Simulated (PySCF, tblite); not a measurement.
**C6H7NSeSi: geometry, infrared bands and NMR shifts**

Wanted: the infrared bands and NMR shifts of C6H7NSeSi (`C#C[SiH2][Se]CC(=C)C#N`), by calculation.

The runs use tblite 0.8.0 and PySCF 2.14.0, with density-fitted response routines of our own; the level of theory stands in each step. All values are computed, except where a source is named. Atoms count from 0, in the outputs and in this text.

**1. The starting structure**

16 atoms, charge 0, multiplicity 1; geometry from: force field or distance geometry start.

Bonds of the start (Å): C0–C1 1.22, C1–Si2 1.82, Si2–Se3 2.30, Se3–C4 1.95, C4–C5 1.51, C5–C6 1.33, C5–C7 1.43, C7–N8 1.17, C0–H9 1.06, Si2–H10 1.46, Si2–H11 1.46, C4–H12 1.09, C4–H13 1.12, C6–H14 1.09, C6–H15 1.08.

**2. Relaxing the molecule with GFN2-xTB**

What the job is given:

```
{"job": {"kind": "relax", "xc": "GFN2-xTB", "basis": "xTB"}, "charge": 0, "multiplicity": 1}
C      3.762200     0.578000    -0.863100
C      3.035200    -0.361300    -0.592100
Si     2.007600    -1.802500    -0.160200
Se    -0.163800    -1.146700    -0.535100
C     -0.758400     0.020900     0.903100
C     -2.047700     0.633500     0.414900
C     -2.190800     1.945200     0.269100
C     -3.120000    -0.273200     0.121900
N     -3.982500    -1.030900    -0.118100
H      4.379800     1.402800    -1.107500
H      2.360500    -2.985100    -0.937100
H      2.164400    -2.114200     1.261400
H     -0.037300     0.788800     1.187900
H     -0.946800    -0.653700     1.774300
H     -3.109400     2.415900    -0.067500
H     -1.360600     2.591500     0.519700
```

The run is started by

```bash
OMP_NUM_THREADS=1 python probes_run.py task.json out
```

This one command runs all jobs of the session in turn.

Output:

```text
step      E/eV     max force
  0    -655.85182    3.238
  1    -655.63684    9.478
  2    -655.95757    0.954
  3    -655.96409    1.578
  4    -655.98920    0.511
  5    -656.00377    0.488
  6    -656.01411    0.444
  7    -656.02599    0.241
  8    -656.03498    0.273
  9    -656.04273    0.263
 10    -656.04976    0.276
 11    -656.05580    0.207
 12    -656.05995    0.147
 13    -656.06249    0.122
 14    -656.06467    0.179
 15    -656.06719    0.187
 16    -656.06961    0.162
 17    -656.07162    0.157
 18    -656.07335    0.117
 19    -656.07503    0.124
 20    -656.07666    0.116
 21    -656.07818    0.117
 22    -656.07989    0.157
 23    -656.08242    0.197
 24    -656.08604    0.205
 25    -656.08964    0.168
 26    -656.09187    0.138
 27    -656.09345    0.106
 28    -656.09559    0.142
 29    -656.09872    0.186
 30    -656.10206    0.164
 31    -656.10431    0.096
 32    -656.10535    0.065
 33    -656.10600    0.067
 34    -656.10686    0.084
 35    -656.10769    0.076
 36    -656.10833    0.070
 37    -656.10889    0.058
 38    -656.10963    0.078
 39    -656.11049    0.093
 40    -656.11130    0.089
 41    -656.11189    0.055
 42    -656.11230    0.049
 43    -656.11266    0.045
 44    -656.11301    0.058
 45    -656.11336    0.060
 46    -656.11370    0.053
 47    -656.11403    0.041
 48    -656.11431    0.048
 49    -656.11456    0.058
 50    -656.11482    0.059
 51    -656.11510    0.082
 52    -656.11539    0.041
 53    -656.11565    0.039
 54    -656.11585    0.039
 55    -656.11600    0.030
 56    -656.11613    0.025
 57    -656.11623    0.024
 58    -656.11633    0.024
 59    -656.11642    0.025
 60    -656.11655    0.032
 61    -656.11674    0.037
 62    -656.11702    0.045
 63    -656.11743    0.055
 64    -656.11790    0.061
 65    -656.11832    0.049
 66    -656.11862    0.047
 67    -656.11884    0.042
 68    -656.11910    0.037
 69    -656.11942    0.055
 70    -656.11978    0.056
 71    -656.12011    0.052
 72    -656.12041    0.041
 73    -656.12073    0.042
 74    -656.12109    0.057
 75    -656.12154    0.059
 76    -656.12208    0.060
 77    -656.12257    0.148
 78    -656.12319    0.083
 79    -656.12378    0.057
 80    -656.12482    0.062
 81    -656.12521    0.053
 82    -656.12575    0.052
 83    -656.12608    0.047
 84    -656.12660    0.056
 85    -656.12728    0.083
 86    -656.12801    0.049
 87    -656.12834    0.215
 88    -656.12872    0.044
 89    -656.12900    0.047
 90    -656.13004    0.066
 91    -656.13099    0.083
 92    -656.13226    0.108
 93    -656.13279    0.162
 94    -656.13349    0.141
 95    -656.13421    0.111
 96    -656.13455    0.108
 97    -656.13511    0.105
 98    -656.13600    0.111
 99    -656.13641    0.137
100    -656.13691    0.084
101    -656.13749    0.087
102    -656.13774    0.105
103    -656.13797    0.034
104    -656.13816    0.031
105    -656.13829    0.056
106    -656.13847    0.060
107    -656.13866    0.047
108    -656.13922    0.045
109    -656.13941    0.088
110    -656.13957    0.036
111    -656.13969    0.036
112    -656.13979    0.054
113    -656.13997    0.053
114    -656.14021    0.053
115    -656.14050    0.041
116    -656.14072    0.065
117    -656.14087    0.024
118    -656.14095    0.026
119    -656.14104    0.034
120    -656.14113    0.024
121    -656.14127    0.028
122    -656.14147    0.050
123    -656.14172    0.053
124    -656.14202    0.069
125    -656.14234    0.054
126    -656.14276    0.077
127    -656.14323    0.077
128    -656.14380    0.080
129    -656.14434    0.061
130    -656.14486    0.059
131    -656.14520    0.073
132    -656.14557    0.055
133    -656.14600    0.044
134    -656.14646    0.059
135    -656.14680    0.072
136    -656.14718    0.063
137    -656.14760    0.100
138    -656.14792    0.085
139    -656.14810    0.064
140    -656.14822    0.084
141    -656.14842    0.073
142    -656.14857    0.024
143    -656.14872    0.047
144    -656.14886    0.031
145    -656.14900    0.038
146    -656.14909    0.038
147    -656.14915    0.033
148    -656.14919    0.036
149    -656.14923    0.022
150    -656.14927    0.010
151    -656.14931    0.014
152    -656.14933    0.013
153    -656.14934    0.016
154    -656.14935    0.024
155    -656.14936    0.032
156    -656.14938    0.034
157    -656.14939    0.031
158    -656.14941    0.023
159    -656.14943    0.012
160    -656.14945    0.017
161    -656.14949    0.031
162    -656.14953    0.035
163    -656.14958    0.025
164    -656.14963    0.022
165    -656.14967    0.024
166    -656.14970    0.020
167    -656.14972    0.013
168    -656.14974    0.010
```

Relaxation path: (not every step is listed) (the energy doesn't fall at every step)

| step | energy from step 0 (eV) | largest force (eV/Å) |
| --- | --- | --- |
| 0 | 0.0000 | 3.2377 |
| 1 | 0.2150 | 9.4781 |
| 2 | -0.1058 | 0.9536 |
| 3 | -0.1123 | 1.5779 |
| 4 | -0.1374 | 0.5113 |
| 5 | -0.1520 | 0.4877 |
| 6 | -0.1623 | 0.4440 |
| 7 | -0.1742 | 0.2410 |
| 8 | -0.1832 | 0.2732 |
| 23 | -0.2306 | 0.1971 |
| 38 | -0.2578 | 0.0784 |
| 53 | -0.2638 | 0.0393 |
| 68 | -0.2673 | 0.0371 |
| 83 | -0.2743 | 0.0468 |
| 98 | -0.2842 | 0.1115 |
| 113 | -0.2881 | 0.0530 |
| 128 | -0.2920 | 0.0798 |
| 143 | -0.2969 | 0.0468 |
| 158 | -0.2976 | 0.0226 |
| 163 | -0.2978 | 0.0251 |
| 164 | -0.2978 | 0.0221 |
| 165 | -0.2979 | 0.0236 |
| 166 | -0.2979 | 0.0201 |
| 167 | -0.2979 | 0.0133 |
| 168 | -0.2979 | 0.0101 |

Distances of close pairs at the start and the end, largest changes first:

| bond | before (Å) | after (Å) | change (Å) |
| --- | --- | --- | --- |
| Se3–C4 | 1.946 | 2.000 | +0.054 |
| C1–Si2 | 1.822 | 1.850 | +0.028 |
| C7–N8 | 1.173 | 1.146 | -0.027 |
| C4–H13 | 1.118 | 1.091 | -0.026 |
| C4–C5 | 1.509 | 1.489 | -0.019 |
| C5–C7 | 1.434 | 1.418 | -0.016 |
| C0–C1 | 1.218 | 1.203 | -0.015 |
| C6–H14 | 1.086 | 1.077 | -0.009 |

The final coordinates are the input of the step that follows.

**3. Vibrational analysis with GFN2-xTB**

What the job is given:

```
{"job": {"kind": "ir", "xc": "GFN2-xTB", "basis": "xTB"}, "charge": 0, "multiplicity": 1}
C      3.447649     0.687700    -0.061244
C      2.852865    -0.352593    -0.168572
Si     1.851345    -1.896680    -0.358556
Se    -0.273421    -1.277723    -0.979568
C     -0.544406     0.033204     0.505783
C     -1.897452     0.647562     0.404816
C     -2.140472     1.823817    -0.173028
C     -2.959790    -0.114476     0.954253
N     -3.800627    -0.739962     1.417488
H      3.986445     1.586867     0.036585
H      2.345443    -2.716939    -1.456232
H      1.787160    -2.565515     0.942563
H      0.242764     0.781901     0.405147
H     -0.425839    -0.524275     1.436615
H     -3.136869     2.226276    -0.237694
H     -1.342393     2.409780    -0.596778
```

Output:

```text
mode    cm-1     km/mol
  1      14.8      1.94
  2      22.8      1.55
  3      43.4      2.16
  4      69.2      0.77
  5      98.4      0.95
  6     128.0      0.43
  7     193.4      5.28
  8     208.0      2.80
  9     266.3      6.63
 10     288.2      4.92
 11     354.3      7.54
 12     357.2     48.09
 13     452.8     68.14
 14     475.8     11.93
 15     553.1      8.13
 16     566.3      4.44
 17     644.7    119.68
 18     654.1      1.12
 19     681.0     11.55
 20     686.9     42.70
 21     699.7    449.58
 22     717.2      6.35
 23     729.9    230.27
 24     797.3      2.09
 25     854.6      2.84
 26     899.2     24.75
 27     956.4      2.92
 28    1089.5      1.27
 29    1168.6     14.62
 30    1265.3      8.24
 31    1389.1      1.71
 32    1423.3      2.22
 33    1658.6      8.54
 34    2198.7     39.62
 35    2241.4    234.03
 36    2309.8    224.72
 37    2377.5    128.53
 38    2959.9      9.06
 39    2965.9     10.03
 40    3107.5      4.13
 41    3140.6     16.80
 42    3351.5      0.08
```

The strongest bands and the atoms that carry them (share of the mass-weighted mode):

| cm⁻¹ | km/mol | atoms |
| --- | --- | --- |
| 357 | 48.1 | Si2 60 %, Se3 21 % |
| 453 | 68.1 | H10 36 %, H11 34 %, Si2 18 %, C1 10 % |
| 645 | 119.7 | H11 38 %, H10 18 %, C0 11 % |
| 700 | 449.6 | H9 23 %, Si2 23 %, H11 18 %, H10 17 % |
| 730 | 230.3 | H11 43 %, H10 40 %, Si2 11 % |
| 2241 | 234.0 | H11 97 % |
| 2310 | 224.7 | H10 97 % |
| 2378 | 128.5 | C7 60 %, N8 39 % |

**4. Nuclear shieldings: PBE0/pcSseg-1**

The job, as its differences from that of step 3:

```diff
@@ -1,2 +1,2 @@
-{"job": {"kind": "ir", "xc": "GFN2-xTB", "basis": "xTB"}, "charge": 0, "multiplicity": 1}
+{"job": {"kind": "nmr", "xc": "PBE0", "basis": "pcSseg-1"}, "charge": 0, "multiplicity": 1}
 C      3.447649     0.687700    -0.061244
```

Method: GIAO PBE0/pcSseg-1 NMR shielding, non-relativistic, gas phase.

Output:

```text
coarse grid: 67248 points
cycle   1  E = -2977.4331796660  dE =  7.492e-02  |g| = 8.199e-01  |ddm| = 4.067e+00
cycle   2  E = -2977.3204596022  dE =  1.127e-01  |g| = 9.595e-01  |ddm| = 1.343e+00
cycle   3  E = -2977.4641225549  dE = -1.437e-01  |g| = 4.692e-01  |ddm| = 1.049e+00
cycle   4  E = -2977.5098469988  dE = -4.572e-02  |g| = 7.063e-02  |ddm| = 3.498e-01
cycle   5  E = -2977.5109064884  dE = -1.059e-03  |g| = 1.941e-02  |ddm| = 9.212e-02
cycle   6  E = -2977.5110109891  dE = -1.045e-04  |g| = 6.884e-03  |ddm| = 2.731e-02
cycle   7  E = -2977.5110226004  dE = -1.161e-05  |g| = 2.371e-03  |ddm| = 7.562e-03
cycle   8  E = -2977.5110237127  dE = -1.112e-06  |g| = 1.163e-03  |ddm| = 2.514e-03
final grid: 140848 points
cycle   9  E = -2977.5110168697  dE =  1.126e-06  |g| = 2.441e-03  |ddm| = 3.218e-03
cycle  10  E = -2977.5110108168  dE =  6.053e-06  |g| = 5.457e-03  |ddm| = 5.135e-03
cycle  11  E = -2977.5110183481  dE = -7.531e-06  |g| = 2.974e-04  |ddm| = 3.590e-03
cycle  12  E = -2977.5110183709  dE = -2.278e-08  |g| = 2.922e-05  |ddm| = 2.831e-04
cycle  13  E = -2977.5110183711  dE = -2.137e-10  |g| = 9.709e-06  |ddm| = 3.479e-05
converged SCF energy = -2977.5110183711

GIAO shielding tensors (ppm)
atom      isotropic    diamagn.    paramagn.     s11        s22        s33       span
  0 C       80.206     259.887    -179.681     -5.671      3.843    242.447    248.118
  1 C      101.845     262.239    -160.394      1.268     14.781    289.486    288.218
  2 Si     403.831     879.705    -475.873    360.868    404.645    445.981     85.114
  3 Se    1822.848    3003.219   -1180.371   1410.569   1661.457   2396.520    985.951
  4 C      150.578     251.382    -100.804    124.135    154.440    173.159     49.024
  5 C       58.173     257.294    -199.121    -60.644     79.391    155.771    216.415
  6 C       44.292     249.795    -205.503    -78.989     54.477    157.388    236.377
  7 C       63.720     258.018    -194.299    -57.489    -45.346    293.994    351.483
  8 N      -50.650     340.078    -390.728   -198.511   -188.346    234.908    433.419
  9 H       29.494      32.781      -3.287     24.184     24.866     39.431     15.247
 10 H       26.643      26.903      -0.260     22.430     24.360     33.139     10.710
 11 H       26.478      28.128      -1.650     21.681     25.066     32.687     11.006
 12 H       27.995      35.336      -7.341     21.327     28.762     33.895     12.568
 13 H       28.376      33.003      -4.628     23.023     27.431     34.674     11.651
 14 H       25.351      27.079      -1.728     21.404     24.535     30.113      8.709
 15 H       25.368      31.675      -6.307     20.883     24.385     30.835      9.952
```

It took 88 s on 1 thread of Arm Neoverse N1, shared host; peak memory 0.93 GiB.

The references, computed at this level on geometries of the same kind, shield at (ppm): 1H TMS 31.72, 13C TMS 186.9, 29Si TMS 349.2, 15N NH3 267.7, 77Se Me2Se 1758. Their shielding less the atom's gives the shift. The references are single molecules in the gas phase, so shifts against H2O, NH3, PH3, H3PO4 or CFCl3 are not on the usual liquid scales and can be off by tens of ppm. Atoms listed in one row are averaged.

| atoms | environment | σ (ppm) | δ (ppm) |
| --- | --- | --- | --- |
| C6 | terminal =CH2 carbon | 44.3 | 142.6 |
| C5 | fully substituted alkene carbon | 58.2 | 128.8 |
| C7 | nitrile carbon | 63.7 | 123.2 |
| C0 | terminal alkyne carbon | 80.2 | 106.7 |
| C1 | alkyne carbon | 101.8 | 85.1 |
| C4 | allylic sp3 CH2 bonded to Se | 150.6 | 36.3 |
| H14 | hydrogen on a terminal =CH2 carbon | 25.35 | 6.37 |
| H15 | hydrogen on a terminal =CH2 carbon | 25.37 | 6.35 |
| H10, H11 | hydrogen on a silicon bonded to C, Se | 26.56 | 5.16 |
| H12, H13 | hydrogen on an allylic sp3 CH2 bonded to Se | 28.19 | 3.53 |
| H9 | hydrogen on a terminal alkyne carbon | 29.49 | 2.22 |
| Si2 | silicon bonded to C, Se, 2 H | 403.8 | -54.7 |
| Se3 | selenium bonded to C, Si | 1823 | -65 |
| N8 | nitrile nitrogen | -50.6 | 318.4 |

Charges from the same density, by scheme (e):

| atoms | Mulliken | IAO | Hirshfeld | ESP fit |
| --- | --- | --- | --- | --- |
| C0 | -0.18 | -0.18 | -0.07 | -0.36 |
| C1 | -0.20 | -0.34 | -0.16 | -0.07 |
| Si2 | 0.69 | 0.65 | 0.32 | 0.18 |
| Se3 | -0.32 | -0.09 | -0.04 | -0.09 |
| C4 | -0.21 | -0.35 | -0.08 | -0.64 |
| C5 | -0.36 | -0.03 | 0.01 | 0.19 |
| C6 | 0.03 | -0.26 | -0.06 | -0.40 |
| C7 | 0.18 | 0.14 | 0.07 | 0.37 |
| N8 | -0.24 | -0.23 | -0.21 | -0.45 |

Mayer bond orders: C0–C1 2.55, C1–Si2 0.91, Si2–Se3 0.94, Se3–C4 1.00, C4–C5 1.06, C5–C6 1.90, C5–C7 1.00, C7–N8 3.02.

**5. What came out**

| quantity | value |
| --- | --- |
| strongest single infrared mode (GFN2-xTB) | 700 cm⁻¹, 450 km/mol |
| zero-point energy (GFN2-xTB) | 64.4 kcal/mol |
| 13C shifts against TMS (PBE0/pcSseg-1) | 142.6, 128.8, 123.2, 106.7, 85.1, 36.3 ppm |
| 1H shifts against TMS (PBE0/pcSseg-1, means over atoms taken as alike) | 6.37, 6.35, 5.16, 3.53, 2.22 ppm |
| 29Si shifts against TMS (PBE0/pcSseg-1) | -54.7 ppm |
| 77Se shifts against Me2Se (PBE0/pcSseg-1) | -65 ppm |
| 15N shifts against NH3 (PBE0/pcSseg-1) | 318.4 ppm |

In words: The optimisation took 168 steps and gained 0.298 eV; among the close pairs (by a distance rule), Se3–C4 changed most, from 1.946 to 2.000 Å. All 42 modes are real, so the xTB geometry is a minimum. The strongest single mode, at 700 cm⁻¹, is spread over several atoms, H9, Si2, H11, H10 among them. Unscaled tight-binding wavenumbers are off by several per cent, some by more. Its intensities can rank the bands wrongly. C6 (terminal =CH2 carbon) lies farthest downfield among carbon, at 142.6 ppm; an sp2 carbon of a C=C bond. At PBE0/pcSseg-1: Shielding is most anisotropic at Se3 (span 986 ppm, paramagnetic term -1180 ppm). Spin-orbit coupling is left out, which matters for shieldings and couplings at and beside the heavy atoms.
